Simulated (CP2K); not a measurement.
# C2H2FSi (SMILES C#C[SiH]F) at GFN1-xTB, part 2 of 2

CP2K 2026.2. The steps go on from the part before.

### 3 The quartet, same level

molecule.xyz reads:

```xyz
6

C      0.118100    -0.680000    -1.605700
C      0.120400    -0.213700    -0.490100
Si     0.338300     0.466700     1.168800
F     -0.478000    -0.412300     2.226800
H      0.100300    -1.089200    -2.590300
H     -0.157100     1.864400     1.244300
```

qs.inp reads:

```
&GLOBAL
 PROJECT_NAME qs
 RUN_TYPE ENERGY
 PRINT_LEVEL MEDIUM
&END GLOBAL

&FORCE_EVAL
 METHOD QUICKSTEP
 &DFT
  MULTIPLICITY 4
  UKS T
  &QS
   METHOD XTB
   EPS_DEFAULT 1.0E-10
   &XTB
    GFN_TYPE 1
    CHECK_ATOMIC_CHARGES F
   &END XTB
  &END QS
  &POISSON
   PERIODIC NONE
   POISSON_SOLVER ANALYTIC
  &END POISSON
  &SCF
   SCF_GUESS ATOMIC
   EPS_SCF 1.0E-06
   MAX_SCF 40
   &OT
    MINIMIZER DIIS
    PRECONDITIONER FULL_ALL
   &END OT
   &OUTER_SCF
    EPS_SCF 1.0E-06
    MAX_SCF 5
   &END OUTER_SCF
  &END SCF
  &PRINT
   &MOMENTS
    PERIODIC F
    REFERENCE COM
    MAX_MOMENT 1
   &END MOMENTS
   &MO_CUBES
    NLUMO 3
    NHOMO -1
    WRITE_CUBE F
   &END MO_CUBES
   &HIRSHFELD OFF
   &END HIRSHFELD
  &END PRINT
 &END DFT
 &SUBSYS
  ! box in angstrom
  &CELL
   ABC 8.8 11 12.8
   PERIODIC NONE
  &END CELL
  &TOPOLOGY
   COORD_FILE_NAME molecule.xyz
   COORD_FILE_FORMAT XYZ
   &CENTER_COORDINATES
   &END CENTER_COORDINATES
  &END TOPOLOGY
 &END SUBSYS
&END FORCE_EVAL
```

Command:

```console
OMP_NUM_THREADS=1 cp2k.psmp -i qs.inp > qs.out 2>&1
```

Output:

```text
CP2K| version string:                                       CP2K version 2026.2
 CP2K| Input file name                                                    qs.inp

 GLOBAL| Basis set file name                                           BASIS_SET
 GLOBAL| Potential file name                                           POTENTIAL
 GLOBAL| Coordinate file name                                       molecule.xyz
 GLOBAL| Method name                                                        CP2K
 GLOBAL| Project name                                                         qs
 GLOBAL| Run type                                                         ENERGY
 GLOBAL| FFT library                                                       FFTW3
 GLOBAL| Diagonalization library                                       ScaLAPACK
 GLOBAL| Global print level                                               MEDIUM
 GLOBAL| Total number of message passing processes                             1
 GLOBAL| Number of threads for this process                                    1
 GLOBAL| CPU model name                                                  UNKNOWN

 CELL| Volume [angstrom^3]:                                          1239.040000
 CELL| Vector a [angstrom]:       8.800     0.000     0.000   |a| =     8.800000
 CELL| Vector b [angstrom]:       0.000    11.000     0.000   |b| =    11.000000
 CELL| Vector c [angstrom]:       0.000     0.000    12.800   |c| =    12.800000
 CELL| Angle (b,c), alpha [degree]:                                    90.000000
 CELL| Angle (a,c), beta  [degree]:                                    90.000000
 CELL| Angle (a,b), gamma [degree]:                                    90.000000
 CELL| Numerically orthorhombic:                                             YES
 CELL| Periodicity                                                          NONE

 GENERATE|  Preliminary Number of Bonds generated:                             0
 GENERATE|  Achieved consistency in connectivity generation.

 xTB| Parameter file                                             xTB1_parameters
 xTB| Basis expansion STO-NG                                                   6
 xTB| Basis expansion STO-NG for Hydrogen                                      4
 xTB| Repulsive pair potential accuracy                               0.1000E-09
 xTB| Repulsive enhancement factor                                      0.000000
 xTB| Halogen interaction potential                                            T
 xTB| Halogen interaction potential cutoff radius                         20.000
 xTB| Nonbonded interactions                                                   F
 xTB| vdW potential type:                                              DFTD3(BJ)
 xTB| D3 Dispersion: Parameter                                         dftd3.dat
 xTB| Huckel constants ks kp kd                        1.850     2.250     2.000
 xTB| Huckel constants ksp k2sh                                  2.080     2.850
 xTB| Mataga-Nishimoto exponent                                            2.000
 xTB| Repulsion potential exponent                                         1.500
 xTB| Coordination number scaling kcn(s) kcn(p) kc     0.006    -0.003    -0.005
 xTB| Electronegativity scaling                                           -0.007
 xTB| Halogen potential scaling kxr kx2                          1.300     0.440
 xTB| SCC mixer:                                                       AUTO
 xTB| tblite accuracy:                                                 1.000E+00
 xTB| tblite SCC mixer damping:                                            0.400
 xTB| tblite SCC mixer iterations:                                           250
 xTB| tblite SCC mixer memory:                                               250
 xTB| tblite SCC mixer solver:                                         GVD
 xTB| tblite SCC mixer omega0:                                         1.000E-02
 xTB| tblite SCC mixer min weight:                                     1.000E+00
 xTB| tblite SCC mixer max weight:                                     1.000E+05
 xTB| tblite SCC mixer weight factor:                                  1.000E-02

 vdW POTENTIAL|                                                   Pair Potential
 vdW POTENTIAL|          DFT-D3 (Version 3.1)
 vdW POTENTIAL|          Potential Form: S. Grimme et al, JCP 132: 154104 (2010)
 vdW POTENTIAL|          BJ Damping: S. Grimme et al, JCC 32: 1456 (2011)
 vdW POTENTIAL|          Cutoff Radius [Bohr]:                             15.00
 vdW POTENTIAL|          s6 Scaling Factor:                               1.0000
 vdW POTENTIAL|          a1 Damping Factor:                               0.6300
 vdW POTENTIAL|          s8 Scaling Factor:                               2.4000
 vdW POTENTIAL|          a2 Damping Factor:                               5.0000
 vdW POTENTIAL|          Cutoff for CN calculation:                   0.1000E-05

 ATOMIC KIND INFORMATION

  1. Atomic kind: C                                     Number of atoms:       2

     Orbital Basis Set                                             Carbon_STO-6G

       Number of orbital shell sets:                                           2
       Number of orbital shells:                                               2
       Number of primitive Cartesian functions:                               12
       Number of Cartesian basis functions:                                    4
       Number of spherical basis functions:                                    4
       Norm type:                                                              2

[... 117 lines left out ...]
 Number of electrons:                                                          9
 Number of occupied orbitals:                                                  9
 Number of molecular orbitals:                                                 9

 Number of orbital functions:                                                 25
 Number of independent orbital functions:                                     25

 SCF WAVEFUNCTION OPTIMIZATION

  ----------------------------------- OT ---------------------------------------
  Minimizer      : DIIS                : direct inversion
                                         in the iterative subspace
                                         using   7 DIIS vectors
                                         safer DIIS on
  Preconditioner : FULL_ALL            : diagonalization, state selective
  Precond_solver : DEFAULT
  stepsize       :    0.15000000                  energy_gap     :    0.08000000
  eps_taylor     :   0.10000E-15                  max_taylor     :             4
  ----------------------------------- OT ---------------------------------------

  Step     Update method      Time    Convergence         Total energy    Change
  ------------------------------------------------------------------------------
     1 OT DIIS     0.15E+00    0.0     0.02632821       -11.9842180082 -1.20E+01
     2 OT DIIS     0.15E+00    0.0     0.00509004       -12.0152664365 -3.10E-02
     3 OT DIIS     0.15E+00    0.0     0.00194166       -12.0164134559 -1.15E-03
[... 22 lines of this table left out ...]
    26 OT DIIS     0.15E+00    0.0     0.00000056       -12.0167198991 -8.75E-10

  *** SCF run converged in    26 steps ***

  Core Hamiltonian energy:                                    -12.18961181453433
  Repulsive potential energy:                                   0.16257604113231
  Electronic energy:                                            0.01177048512358
  DFTB3 3rd order energy:                                       0.00013860849873
  Dispersion energy:                                           -0.00159321934408
  Correction for halogen bonding:                               0.00000000000000

  Total energy:                                               -12.01671989912379

  outer SCF iter =    1 RMS gradient =   0.56E-06 energy =        -12.0167198991
  outer SCF loop converged in   1 iterations or   26 steps

 MULLIKEN POPULATION ANALYSIS

 # Atom  Element  Kind  Atomic population (alpha,beta)   Net charge  Spin moment
      1   C          1           2.481240     1.592044    -0.073284     0.889196
      2   C          1           2.377071     1.646659    -0.023731     0.730412
      3   Si         2           2.446552     1.296123     0.257326     1.150429
      4   F          3           3.645331     3.589712    -0.235043     0.055619
      5   H          4           0.472365     0.463513     0.064122     0.008852
      6   H          4           0.577440     0.411949     0.010611     0.165492
 # Total charge and spin        12.000000     9.000000    -0.000000

 TB_DIPOLE| Dipole type                                             non-periodic
 TB_DIPOLE| Ref. Point [Bohr]       8.53020021       9.54013500      13.69379596
 TB_DIPOLE| Moment [a.u.]           0.36406794       0.41923303      -0.46529010
 TB_DIPOLE| Moment [Debye]          0.92536832       1.06558397      -1.18264937
 TB_DIPOLE| Derivative [a.u.]       0.00000000       0.00000000       0.00000000

 -------------------------------------------------------------------------------
 ----                             MULTIGRID INFO                            ----
 -------------------------------------------------------------------------------
 total grid count     :          3422              cutoff [a.u.]            1.00

 PW_GRID| Information for grid number                                          2
 PW_GRID| Cutoff [a.u.]                                                      1.0
 PW_GRID| spherical cutoff:                                                   NO
 PW_GRID|   Bounds   1             -4       3                Points:           8
 PW_GRID|   Bounds   2             -4       4                Points:           9
 PW_GRID|   Bounds   3             -6       5                Points:          12
 PW_GRID| Volume element (a.u.^3)   9.678         Volume (a.u.^3)      8361.4565
 PW_GRID| Grid span                                                    FULLSPACE

 POISSON| Solver                                                        ANALYTIC
 POISSON| Periodicity                                                       NONE

  Eigenvalues of the occupied subspace spin            1
 ---------------------------------------------
      -0.83206222     -0.63363755     -0.60201626     -0.56614187
      -0.54399346     -0.54301427     -0.52512236     -0.47721227
      -0.46848307     -0.46623885     -0.32293099     -0.24864964
 Fermi Energy [eV] :   -6.766101

  Eigenvalues of the occupied subspace spin            2
 ---------------------------------------------
      -0.83206222     -0.63363755     -0.60201626     -0.56614187
      -0.54399346     -0.54301427     -0.52512236     -0.47721227
      -0.46848307
 Fermi Energy [eV] :  -12.748073

 ENERGY| Total FORCE_EVAL ( QS ) energy [hartree]            -12.016719899123791

 MEMORY| Estimated peak process memory [MiB]                                 153

 -------------------------------------------------------------------------------
 ----                             MULTIGRID INFO                            ----
 -------------------------------------------------------------------------------
 total grid count     :          6554              cutoff [a.u.]            1.00

 -------------------------------------------------------------------------------
 -                                                                             -
 -                                T I M I N G                                  -
 -                                                                             -
 -------------------------------------------------------------------------------
 SUBROUTINE                       CALLS  ASD         SELF TIME        TOTAL TIME
                                MAXIMUM       AVERAGE  MAXIMUM  AVERAGE  MAXIMUM
 CP2K                                 1  1.0    0.004    0.004    0.585    0.585
 qs_energies                          1  2.0    0.000    0.000    0.502    0.502
 scf_env_do_scf                       1  3.0    0.000    0.000    0.495    0.495
 scf_env_do_scf_inner_loop           26  4.0    0.002    0.002    0.484    0.484
 qs_scf_new_mos                      26  5.0    0.000    0.000    0.462    0.462
 qs_scf_loop_do_ot                   26  6.0    0.000    0.000    0.462    0.462
 ot_scf_mini                         26  7.0    0.000    0.000    0.446    0.446
 dbcsr_multiply_generic            1529 10.3    0.026    0.026    0.405    0.405
 ot_mini                             26  8.0    0.000    0.000    0.325    0.325
 qs_ot_get_derivative                52  9.0    0.000    0.000    0.273    0.273
 qs_ot_get_derivative_taylor         52 10.0    0.001    0.001    0.228    0.228
 make_m2s                          3058 11.3    0.012    0.012    0.169    0.169
 multiply_cannon                   1529 11.3    0.070    0.070    0.116    0.116
 make_images                       3058 12.3    0.033    0.033    0.091    0.091
 qs_ot_get_p                         54  7.9    0.000    0.000    0.080    0.080
 -------------------------------------------------------------------------------

 -------------------------------------------------------------------------------
```

It took 0.83 s on 1 thread of Arm Neoverse V1, shared host.

### 4 Summary of results

What follows sums up all 2 parts.

Level: GFN1-xTB.

| quantity | value |
| --- | --- |
| doublet: total energy | -12.23238 Eh |
| doublet: dipole moment (from atomic charges alone) | 1.64 D |
| doublet: HOMO energy (highest over α and β) | -8.88 eV |
| doublet: dispersion energy | -4.18 kJ/mol |
| quartet: total energy | -12.01672 Eh |
| quartet: dipole moment (from atomic charges alone) | 1.84 D |
| quartet: HOMO energy (highest over α and β) | -6.77 eV |
| quartet: dispersion energy | -4.18 kJ/mol |
| vertical energy of the quartet above the doublet | 5.868 eV |

What this shows: The method runs without spin polarisation, so open shells lack the exchange term that lowers high spin: such gaps come out too high and can have the wrong sign. At this shape the quartet lies 5.87 eV (135 kcal/mol) above the doublet. The dipole (doublet) comes from point charges on the atoms alone, without atomic dipoles, so it is partial. The dipole (quartet) comes from point charges on the atoms alone, without atomic dipoles, so it is partial.
